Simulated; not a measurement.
# Ta3Al2N5: from a guess to a relaxed structure, part 4 of 4

The task: take a trial cell of Ta3Al2N5 to zero force and stress.

DFT PBE, scalar-relativistic, plane waves, PAW. The steps go on from the part before.

## 7. Relaxation on the finer mesh

The end of the coarse run is made exact in the group found at a tolerance of 0.06 Å and reduced to its primitive cell.

Input file input.yaml:

```yaml
crystal:
  lattice:
    - [2.9197227745, 0.0, 0.0]
    - [-1.4598613872, 2.5285540947, 0.0]
    - [0.0, 0.0, 13.873213379]
  atoms:
    - { symbol: Ta, position: [0.3333333333, 0.6666666667, 0.7904887532] }
    - { symbol: Ta, position: [0.3333333333, 0.6666666667, 0.0] }
    - { symbol: Ta, position: [0.3333333333, 0.6666666667, 0.2095112468] }
    - { symbol: Al, position: [0.3333333333, 0.6666666667, 0.406582062] }
    - { symbol: Al, position: [0.3333333333, 0.6666666667, 0.593417938] }
    - { symbol: "N", position: [0.0, 0.0, 0.6861893087] }
    - { symbol: "N", position: [0.0, 0.0, 0.8954005364] }
    - { symbol: "N", position: [0.0, 0.0, 0.1045994636] }
    - { symbol: "N", position: [0.0, 0.0, 0.3138106913] }
    - { symbol: "N", position: [0.0, 0.0, 0.5] }
basis:
  ecutwfc: 420
kpoints:
  mp_grid: { grid: [12, 12, 4] }
hamiltonian:
  xc: pbe
scf:
  occupations: { method: gaussian, width: 0.1 }
output:
  forces: true
  stress: true
  eigenvalues: true
relax:
  adjacent_minimum: "off"
  f_tol: 0.01
  max_steps: 80
  cell: { stress_tol: 0.05 }
```

Launch:

```
dft run input.yaml --threads 1 --pin off --max-ram 2560MiB --backend cpu --events-out ev --progress --plain --runs-dir out
```

The program printed:

```text
Warning: RAYON_NUM_THREADS=1 ignored (pool sized by the plan → 1); use --threads N
Engine: dft, x86_64-unknown-linux-gnu
Pseudopotentials: kind: paw
Pseudopotential: Ta, paw, valence charge 13, recommended cutoff 420 eV (normal), Ta.paw
Pseudopotential: Al, paw, valence charge 3, recommended cutoff 420 eV (normal), Al.paw
Pseudopotential: N, paw, valence charge 5, recommended cutoff 420 eV (normal), N.paw
Functional definition: PBE
  parameter kappa = 0.804
  parameter beta = 0.06672455060314922
  exchange = pbe_x(kappa = kappa, mu = beta*pi^2/3)
  correlation = pbe_c(beta = beta)
Crystal: 10 atoms, lattice volume = 102.421 Å³
Basis set: ecut = 420 eV, 2015 PW (Γ), exchange–correlation on 40×40×192 points (8 copies of the dense FFT grid, shifted against one another)
Bands: 45, of which v1, the nominal top of the filled ones, is band 35 counted from 1 (34 counted from 0)
Symmetry: 12 space group operations
Space group: P-6m2 (ITA 187), of the structure as read, at distance tolerance 4.7e-5 Å
k-points: 57 of 576 (time reversal used)
Non-local potential: Ta, projectors of the file, l = 0: 3, l = 1: 2, l = 2: 2, l = 3: 1
Non-local potential: Al, projectors of the file, l = 0: 2, l = 1: 2, l = 2: 1
Non-local potential: N, projectors of the file, l = 0: 2, l = 1: 2, l = 2: 1
PAW form: soft (Blöchl's): semilocal exchange-correlation on the pseudo side does not see the compensation charge
PAW one-centre angular grid: Ta, 590 points (default); XC on 64 Gauss nodes
PAW one-centre angular grid: Al, 110 points (default); XC on 64 Gauss nodes
PAW one-centre angular grid: N, 110 points (default); XC on 64 Gauss nodes
Initial density: superposition of atomic densities (neutral atoms: chi_scale 0, normalization atom), corrected by the library's trained network
Initial wavefunctions: pseudopotential atomic-orbital guess
Functional: x = pbe(κ = 0.804, μ = 0.2195149727645171), c = pbe(β = 0.06672455060314922)
SCF iter   1: F=—  HF=-32800.830720 eV  |F-HF|=—  |Δ(HF+E_count)|=         —  Δρ=8.44e-3  dr2=8.70e-2  ethr=1.77e-3  ⟨swp⟩=5.8  Hψ=10713  notcnv=0  defer=2
preconditioner: auto → Resta (q_TF=auto, 2.561 Å⁻¹)  ε∞=6.7  [insulator: Δε(μ)=0.402 eV  Ē_g=10.411 eV  σ=0.100 eV  W_gap=0.50  n_scr=28 (ndim 8)  ℏωp=24.9 eV  f_vac=0.000  D(μ)=0.19/eV (n_scr^D=2)  ε∞_Penn≈6.7]
SCF iter   2: F=—  HF=-32800.823279 eV  |F-HF|=—  |Δ(HF+E_count)|=   7.44e-3  Δρ=4.47e-3  dr2=2.39e-2  ethr=1.24e-4  ⟨swp⟩=1.0  Hψ=3021  notcnv=0  defer=5
SCF iter   3: F=—  HF=-32800.821285 eV  |F-HF|=—  |Δ(HF+E_count)|=   1.99e-3  Δρ=7.60e-4  dr2=8.42e-4  ethr=3.42e-5  ⟨swp⟩=2.1  Hψ=3108  notcnv=0  defer=5
SCF iter   4: F=—  HF=-32800.821210 eV  |F-HF|=—  |Δ(HF+E_count)|=   7.43e-5  Δρ=2.14e-4  dr2=4.44e-5  ethr=1.20e-6  ⟨swp⟩=2.0  Hψ=3312  notcnv=0  defer=5
SCF iter   5: F=—  HF=-32800.821321 eV  |F-HF|=—  |Δ(HF+E_count)|=   1.11e-4  Δρ=3.12e-5  dr2=1.95e-6  ethr=6.34e-8  ⟨swp⟩=2.1  Hψ=3424  notcnv=0  defer=5
SCF iter   6: F=—  HF=-32800.821321 eV  |F-HF|=—  |Δ(HF+E_count)|=   2.72e-7  Δρ=8.74e-6  dr2=2.02e-7  ethr=2.79e-9  ⟨swp⟩=2.0  Hψ=3363  notcnv=0  defer=5
SCF iter   7: F=-32800.821321 eV  HF=-32800.821321 eV  |F-HF|=9.94e-9  |Δ(HF+E_count)|=   4.75e-8  Δρ=3.29e-6  dr2=1.52e-8  ethr=1.43e-10  ⟨swp⟩=10.0  Hψ=10876  notcnv=0
SCF 1 converged in 7 iterations: F = -32800.821321 eV  dr2 = 1.52e-8
relax step   1: F+E_penalty+E_count = -32800.82132051 eV  Δ(F+E_penalty+E_count) = +0.000e0 eV  max|allowed force component| = 1.011e-2 eV/Å  Δτ_max = 0.0000 Å  P = +0.070 GPa  Ω = 102.421 Å³  (7 SCF iters, dr2 threshold 1.00e-7 eV, accepted)
Crystal: 10 atoms, lattice volume = 102.481 Å³
Initial density: handed on by an earlier stage of this run
Initial wavefunctions: those handed on with the density
iter 1 solved again at ethr=7.94e-8 eV; its pass at ethr=3.10e-3 eV (dr2=5.56e-5 eV) is discarded
SCF iter   1: F=—  HF=-32800.820913 eV  |F-HF|=—  |Δ(HF+E_count)|=         —  Δρ=2.48e-4  dr2=7.01e-5  ethr=7.94e-8  ⟨swp⟩=3.0  Hψ=12334  notcnv=0
preconditioner: auto → Resta (q_TF=auto, 2.560 Å⁻¹)  ε∞=6.7  [insulator: Δε(μ)=0.393 eV  Ē_g=10.448 eV  σ=0.100 eV  W_gap=0.51  n_scr=28 (ndim 8)  ℏωp=24.9 eV  f_vac=0.000  D(μ)=0.19/eV (n_scr^D=2)  ε∞_Penn≈6.7]
SCF iter   2: F=—  HF=-32800.821016 eV  |F-HF|=—  |Δ(HF+E_count)|=   1.03e-4  Δρ=1.28e-4  dr2=1.86e-5  ethr=7.94e-8  ⟨swp⟩=1.2  Hψ=2584  notcnv=0
SCF iter   3: F=—  HF=-32800.821010 eV  |F-HF|=—  |Δ(HF+E_count)|=   5.24e-6  Δρ=1.79e-5  dr2=4.51e-7  ethr=2.65e-8  ⟨swp⟩=2.9  Hψ=4295  notcnv=0
iter 4 did not close the SCF: its close was put off for the readings that it lacked (scf_convergence_deferred on its scf_iter line)
SCF iter   4: F=-32800.821010 eV  HF=-32800.821010 eV  |F-HF|=3.06e-8  |Δ(HF+E_count)|=   1.23e-7  Δρ=4.79e-6  dr2=4.27e-8  ethr=6.44e-10  ⟨swp⟩=2.0  Hψ=3410  notcnv=0
iter 5 did not close the SCF: its close was put off for the readings that it lacked (scf_convergence_deferred on its scf_iter line)
SCF iter   5: F=-32800.821010 eV  HF=-32800.821010 eV  |F-HF|=2.71e-9  |Δ(HF+E_count)|=   1.07e-8  Δρ=1.16e-6  dr2=3.62e-9  ethr=6.10e-11  ⟨swp⟩=2.2  Hψ=3432  notcnv=0
SCF iter   6: F=-32800.821010 eV  HF=-32800.821010 eV  |F-HF|=2.76e-10  |Δ(HF+E_count)|=  9.82e-10  Δρ=4.49e-7  dr2=3.79e-10  ethr=5.18e-12  ⟨swp⟩=2.2  Hψ=7131  notcnv=0
SCF 2 converged in 6 iterations: F = -32800.821010 eV  dr2 = 3.79e-10
relax step   2: F+E_penalty+E_count = -32800.82101022 eV  Δ(F+E_penalty+E_count) = +3.103e-4 eV  max|allowed force component| = 1.444e-2 eV/Å  Δτ_max = 0.0003 Å  P = -0.047 GPa  Ω = 102.481 Å³  energy of the carried Pulay correction = -1.705e-4 eV  (6 SCF iters, dr2 threshold 9.05e-8 eV, rejected (line search))
Crystal: 10 atoms, lattice volume = 102.447 Å³
iter 1 solved again at ethr=2.23e-8 eV; its pass at ethr=3.10e-3 eV (dr2=1.56e-5 eV) is discarded
SCF iter   1: F=—  HF=-32800.821193 eV  |F-HF|=—  |Δ(HF+E_count)|=         —  Δρ=1.60e-4  dr2=2.10e-5  ethr=2.23e-8  ⟨swp⟩=3.1  Hψ=12586  notcnv=0
preconditioner: auto → Resta (q_TF=auto, 2.560 Å⁻¹)  ε∞=6.7  [insulator: Δε(μ)=0.391 eV  Ē_g=10.449 eV  σ=0.100 eV  W_gap=0.51  n_scr=28 (ndim 8)  ℏωp=24.9 eV  f_vac=0.000  D(μ)=0.19/eV (n_scr^D=2)  ε∞_Penn≈6.7]
SCF iter   2: F=—  HF=-32800.821306 eV  |F-HF|=—  |Δ(HF+E_count)|=   1.13e-4  Δρ=8.42e-5  dr2=6.32e-6  ethr=2.23e-8  ⟨swp⟩=1.6  Hψ=2661  notcnv=0
SCF iter   3: F=—  HF=-32800.821303 eV  |F-HF|=—  |Δ(HF+E_count)|=   3.51e-6  Δρ=9.08e-6  dr2=1.28e-7  ethr=9.03e-9  ⟨swp⟩=2.9  Hψ=4331  notcnv=0
SCF iter   4: F=—  HF=-32800.821303 eV  |F-HF|=—  |Δ(HF+E_count)|=   3.47e-8  Δρ=2.74e-6  dr2=1.49e-8  ethr=1.82e-10  ⟨swp⟩=2.2  Hψ=3474  notcnv=0
SCF iter   5: F=—  HF=-32800.821303 eV  |F-HF|=—  |Δ(HF+E_count)|=   3.97e-9  Δρ=6.02e-7  dr2=1.06e-9  ethr=2.13e-11  ⟨swp⟩=2.0  Hψ=3328  notcnv=0
SCF iter   6: F=-32800.821303 eV  HF=-32800.821303 eV  |F-HF|=5.09e-11  |Δ(HF+E_count)|=  2.91e-10  Δρ=2.37e-7  dr2=6.42e-11  ethr=1.00e-12  ⟨swp⟩=5.5  Hψ=9117  notcnv=0
SCF 3 converged in 6 iterations: F = -32800.821303 eV  dr2 = 6.42e-11
relax step   3: F+E_penalty+E_count = -32800.82130253 eV  Δ(F+E_penalty+E_count) = +1.798e-5 eV  max|allowed force component| = 6.390e-3 eV/Å  Δτ_max = 0.0003 Å  P = +0.016 GPa  Ω = 102.447 Å³  energy of the carried Pulay correction = -7.339e-5 eV  (6 SCF iters, accepted)
Initial wavefunctions: pseudopotential atomic-orbital guess (no wavefunctions were taken with the density)
iter 1 solved again at ethr=4.18e-8 eV; its pass at ethr=3.10e-3 eV (dr2=2.93e-5 eV) is discarded
SCF iter   1: F=—  HF=-32800.821258 eV  |F-HF|=—  |Δ(HF+E_count)|=         —  Δρ=3.45e-6  dr2=3.57e-9  ethr=4.18e-8  ⟨swp⟩=3.7  Hψ=17420  notcnv=0
eigensolver tolerance schedule: the retry pair's looser diagonalisation over-reported the residual by 8200.81 of it (diagonalisation noise at 0.12 of the residual, at the tolerance the schedule requests for it); recorded, not acted on — ethr = c·dr2/N_el stays at c = 1.0e-1
preconditioner: auto → Resta (q_TF=auto, 2.560 Å⁻¹)  ε∞=6.7  [insulator: Δε(μ)=0.392 eV  Ē_g=10.449 eV  σ=0.100 eV  W_gap=0.51  n_scr=28 (ndim 8)  ℏωp=24.9 eV  f_vac=0.000  D(μ)=0.19/eV (n_scr^D=2)  ε∞_Penn≈6.7]
SCF iter   2: F=—  HF=-32800.821375 eV  |F-HF|=—  |Δ(HF+E_count)|=   1.16e-4  Δρ=1.88e-6  dr2=8.62e-10  ethr=5.10e-12  ⟨swp⟩=3.0  Hψ=5831  notcnv=0
SCF iter   3: F=—  HF=-32800.821375 eV  |F-HF|=—  |Δ(HF+E_count)|=  9.09e-10  Δρ=1.18e-6  dr2=3.09e-10  ethr=1.23e-12  ⟨swp⟩=1.2  Hψ=2588  notcnv=0
iter 4 did not close the SCF: its close was put off for the readings that it lacked (scf_convergence_deferred on its scf_iter line)
SCF iter   4: F=-32800.821375 eV  HF=-32800.821375 eV  |F-HF|=2.18e-11  |Δ(HF+E_count)|=  6.40e-10  Δρ=8.47e-8  dr2=6.45e-12  ethr=1.00e-12  ⟨swp⟩=2.3  Hψ=3527  notcnv=0
iter 5 did not close the SCF: its close was put off for the readings that it lacked (scf_convergence_deferred on its scf_iter line)
SCF iter   5: F=-32800.821375 eV  HF=-32800.821375 eV  |F-HF|=2.91e-11  |Δ(HF+E_count)|=  1.46e-11  Δρ=2.66e-8  dr2=1.23e-12  ethr=1.00e-12  ⟨swp⟩=1.0  Hψ=2565  notcnv=0
iter 6 did not close the SCF: its close was put off for the readings that it lacked (scf_convergence_deferred on its scf_iter line)
SCF iter   6: F=-32800.821375 eV  HF=-32800.821375 eV  |F-HF|=7.28e-12  |Δ(HF+E_count)|=  2.18e-11  Δρ=1.40e-8  dr2=2.71e-13  ethr=1.00e-12  ⟨swp⟩=1.0  Hψ=2565  notcnv=0
iter 7 did not close the SCF: its close was put off for the readings that it lacked (scf_convergence_deferred on its scf_iter line)
SCF iter   7: F=-32800.821375 eV  HF=-32800.821375 eV  |F-HF|=1.46e-11  |Δ(HF+E_count)|=    0.00e0  Δρ=5.41e-9  dr2=2.45e-14  ethr=1.00e-12  ⟨swp⟩=1.0  Hψ=2565  notcnv=0
SCF iter   8: F=-32800.821375 eV  HF=-32800.821375 eV  |F-HF|=0.00e0  |Δ(HF+E_count)|=  7.28e-12  Δρ=1.77e-9  dr2=2.86e-15  ethr=1.00e-12  ⟨swp⟩=1.4  Hψ=5465  notcnv=0
SCF 4 converged in 8 iterations: F = -32800.821375 eV  dr2 = 2.86e-15
relax step   4: F+E_penalty+E_count = -32800.82137462 eV  Δ(F+E_penalty+E_count) = -7.209e-5 eV  max|allowed force component| = 6.400e-3 eV/Å  Δτ_max = 0.0000 Å  P = +0.018 GPa  Ω = 102.447 Å³  stress off target by 3.20e-2 GPa  SCF on the basis re-selected at this cell (its energy is not comparable with the rows above)  (8 SCF iters)
basis re-selected at this cell: Δ(F+E_penalty+E_count) = -7.209e-5 eV, ΔP = +0.001 GPa vs the last step (what re-selecting the basis moved, of the pressure what is left beyond the Pulay correction that the steps carried, after the strain that the cell walked since its last selection, with what the two solves' SCF thresholds leave and, on support functions, any second-order correction that the steps lacked; it is no measure of the basis error at this ecutwfc). This SCF's stress stands 3.20e-2 GPa from its target on what of the cell is left free (relax.cell.stress_tol is 5.00e-2 GPa) and its largest allowed force component is 6.40e-3 eV/Å (relax.f_tol is 1.00e-2 eV/Å): within both
SCF converged after 8 iterations
Free energy (F): -32800.821375 eV
Harris-Foulkes:  -32800.821375 eV  (|F-HF|=0.00e0)
Internal energy: -32800.820403 eV  (E = F + TS)
E sigma→0 (E₀):  -32800.820889 eV
Entropy (-TS):   -0.000971 eV (-0.097 meV/atom)
Fermi energy:    17.406940 eV
--- Per-component energies (eV) ---
  E_band       = -179.738373
  E_kinetic    = 1814.529467
  E_local      = -5485.554105  (includes V_loc(G=0)·N_el)
  E_nonlocal   = 288.083774
  E_hartree    = 2354.663514
  E_xc         = -1043.498939
  E_vxc        = -1063.331578  (∫ρ·V_xc dr)
  E_paw        = -26761.177297  (= ΣΔE_a)
  E_vpaw       = -442.793777  (= ΣTr[D̂ρ^β])
  E_aug_tail   = 0.000815  (compensation charges beyond the density's cutoff)
  E_ewald      = -3967.867634
  E_smearing   = -0.000971  (= −TS)
  E_closure    = -0.000000  (closes the sum)
  Σ components = -32800.821375   (vs F -32800.821375, Δ=0.00e0)
--- Forces (eV/Å), atoms counted from 1 ---
  atom   1  Ta    -0.00000000     0.00000000    -0.00056079
  atom   2  Ta     0.00000000     0.00000000     0.00000000
  atom   3  Ta    -0.00000000     0.00000000     0.00056079
  atom   4  Al     0.00000000     0.00000000     0.00328506
  atom   5  Al     0.00000000     0.00000000    -0.00328506
  atom   6  N     -0.00000000     0.00000000     0.00640027
  atom   7  N      0.00000000     0.00000000     0.00043945
  atom   8  N      0.00000000     0.00000000    -0.00043945
  atom   9  N     -0.00000000     0.00000000    -0.00640027
  atom  10  N      0.00000000    -0.00000000     0.00000000
  max |Σ_I F_I| component: 1.02e-15 eV/Å
--- Stress (GPa, compression-positive) ---
        0.010422       0.000000       0.000000
        0.000000       0.010422       0.000000
        0.000000       0.000000       0.032031
  P = ⅓ Tr σ = 0.0176 GPa (0.176 kbar)
--- Band table (eV; the first three rows and the last of 57) ---
  k-point 0: bands = ["-51.3109", "-51.2821", "-51.2729", "-18.4598", "-18.1592", "-17.8416", "-17.3639", "-17.3639", "-17.3190", "-17.3190", "-17.3036", "-17.3036", "-1.2465", "-0.3053", "-0.2436", "1.0842", "1.4520", "7.6736", "8.1401", "10.8702", "10.9302", "12.7896", "12.7896", "13.1728", "13.1728", "13.7230", "13.7230", "13.8477", "13.8477", "14.1643", "14.3386", "14.8748", "14.8748", "16.8463", "17.4180", "17.4180", "18.1788", "18.4323", "18.4323", "18.7403", "19.7812", "19.7812", "20.0534", "20.1150", "20.7086"]
  k-point 1: bands = ["-51.3109", "-51.2821", "-51.2728", "-18.4597", "-18.1591", "-17.8416", "-17.3639", "-17.3639", "-17.3190", "-17.3190", "-17.3036", "-17.3036", "-1.2284", "-0.5323", "0.0711", "0.8494", "1.5872", "7.4454", "8.5608", "10.0664", "11.7149", "12.7906", "12.7906", "13.1691", "13.1691", "13.5290", "13.7403", "13.7403", "13.8335", "13.8335", "14.8751", "14.8751", "14.9326", "16.5904", "17.4136", "17.4136", "18.3516", "18.4465", "18.4465", "18.7391", "19.6928", "19.7623", "19.7623", "20.5702", "20.7132"]
  k-point 2: bands = ["-51.3109", "-51.2821", "-51.2728", "-18.4597", "-18.1591", "-17.8416", "-17.3639", "-17.3639", "-17.3190", "-17.3190", "-17.3035", "-17.3035", "-1.2077", "-0.6347", "0.4308", "0.4921", "1.6723", "7.3148", "9.2477", "9.2890", "12.2498", "12.7917", "12.7917", "13.0308", "13.1653", "13.1653", "13.7668", "13.7668", "13.8099", "13.8099", "14.8754", "14.8754", "15.3196", "16.2873", "17.4093", "17.4093", "18.4608", "18.4608", "18.5296", "18.7190", "19.5177", "19.7434", "19.7434", "20.7175", "20.7175"]
  k-point 56: bands = ["-51.2186", "-51.1907", "-51.1822", "-18.1659", "-18.1632", "-18.0918", "-18.0655", "-18.0511", "-18.0057", "-17.9758", "-17.9111", "-17.6449", "1.2600", "1.5858", "1.6978", "2.0222", "2.6360", "8.8391", "8.9887", "9.5030", "9.6765", "9.7077", "10.1608", "10.5658", "10.8619", "11.1236", "11.1482", "11.2230", "11.2818", "12.0926", "12.6451", "14.2958", "16.6386", "16.6649", "16.7134", "18.3199", "18.7417", "19.1865", "20.0917", "20.2254", "20.5611", "21.3333", "21.4004", "21.5712", "22.2114"]
--- Relaxed structure (3 steps of the walk, 2 accepted, 1 SCFs on fresh bases) ---
  F+E_penalty+E_count = -32800.82137462 eV   max|allowed force component| = 6.400e-3 eV/Å   (the final SCF, on the basis selected at the relaxed cell)
  cell:  # Å, volume = 102.4469 Å³
    - [2.9205185188357583, -2.8875419670431683e-11, 0.0]
    - [-1.4602592593928723, 2.5292432295491056, 0.0]
    - [0.0, 0.0, 13.869101147156856]
  atoms:
    - { symbol: Ta, position: [0.3333333333333334, 0.6666666666666667, 0.7904763657535694] }
    - { symbol: Ta, position: [0.3333333333333334, 0.6666666666666667, 0.0] }
    - { symbol: Ta, position: [0.3333333333333334, 0.6666666666666667, 0.20952363424643075] }
    - { symbol: Al, position: [0.3333333333333334, 0.6666666666666667, 0.40657777761045893] }
    - { symbol: Al, position: [0.3333333333333334, 0.6666666666666667, 0.5934222223895412] }
    - { symbol: N, position: [-3.0814879110195774e-33, -3.7007434155248955e-17, 0.6862118083327245] }
    - { symbol: N, position: [-3.0814879110195774e-33, -3.7007434155248955e-17, 0.8953988927348681] }
    - { symbol: N, position: [-3.0814879110195774e-33, -3.7007434155248955e-17, 0.10460110726513225] }
    - { symbol: N, position: [-3.0814879110195774e-33, -3.7007434155248955e-17, 0.31378819166727556] }
    - { symbol: N, position: [-3.0814879110195774e-33, -3.7007434155248955e-17, 0.5000000000000001] }
```

Wall time 3.4 min (1 thread of Intel Xeon at 2.50GHz (Skylake/Cascade Lake), shared host); peak memory 0.5 GiB.

The steps of the relaxation:

| step | energy from step 1 (eV/cell) | largest force component (eV/Å) | pressure (GPa) | volume (Å³) |
| --- | --- | --- | --- | --- |
| 1 | 0.0000 | 0.0101 | 0.07 | 102.42 |
| 2 | 0.0003 | 0.0144 | -0.05 | 102.48 |
| 3 | 0.0000 | 0.0064 | 0.02 | 102.45 |
| 4 | -0.0001 | 0.0064 | 0.02 | 102.45 |

Step 1 is the start. Step 4 repeats the geometry before it on a plane-wave basis chosen anew for that cell, so its energy need not be comparable with the rows above. Step 2 was tried and not accepted.

|  | before | after | change |
| --- | --- | --- | --- |
| a (Å) | 2.920 | 2.921 | 0.0 % |
| b (Å) | 2.920 | 2.921 | 0.0 % |
| c (Å) | 13.873 | 13.869 | 0.0 % |
| volume (Å³/atom) | 10.24 | 10.24 | 0.0 % |
| shortest distance (Å) | 2.121 | 2.121 | 0.0 % |
| space group (0.01 Å) | P-6m2 | P-6m2 | same |

Forces and stress were held to the start's 12 operations: a distortion of lower symmetry was not tested.

## 8. Outcome

This closing draws on all 4 parts. Changes of volume or cell count from the first structure of part 1.

```
                                                              quantity                                                                        value
                                symmetry at the end (tolerance 0.05 Å)                                                  space group P-6m2 (No. 187)
                                                     conventional cell  a = 2.921 Å, b = 2.921 Å, c = 13.869 Å, α = 90.00°, β = 90.00°, γ = 120.00°
                                                                volume                                                                10.24 Å³/atom
energy over the elements (uncorrected; H, N, O, F and Cl as molecules)                                                                -0.90 eV/atom
                                                       gap on the mesh                                                                 none (metal)
```

The space group P-6m2 (No. 187) is kept, and the volume per atom shrinks by 22.9 % from the first guess. It lies below the elements, which doesn't yet make it stable: competing phases were not computed in this session. No finished test with a distortion of lower symmetry is shown, so the end may be a saddle point. Spin-orbit coupling is left out for Ta. Other magnetic orders were not searched.
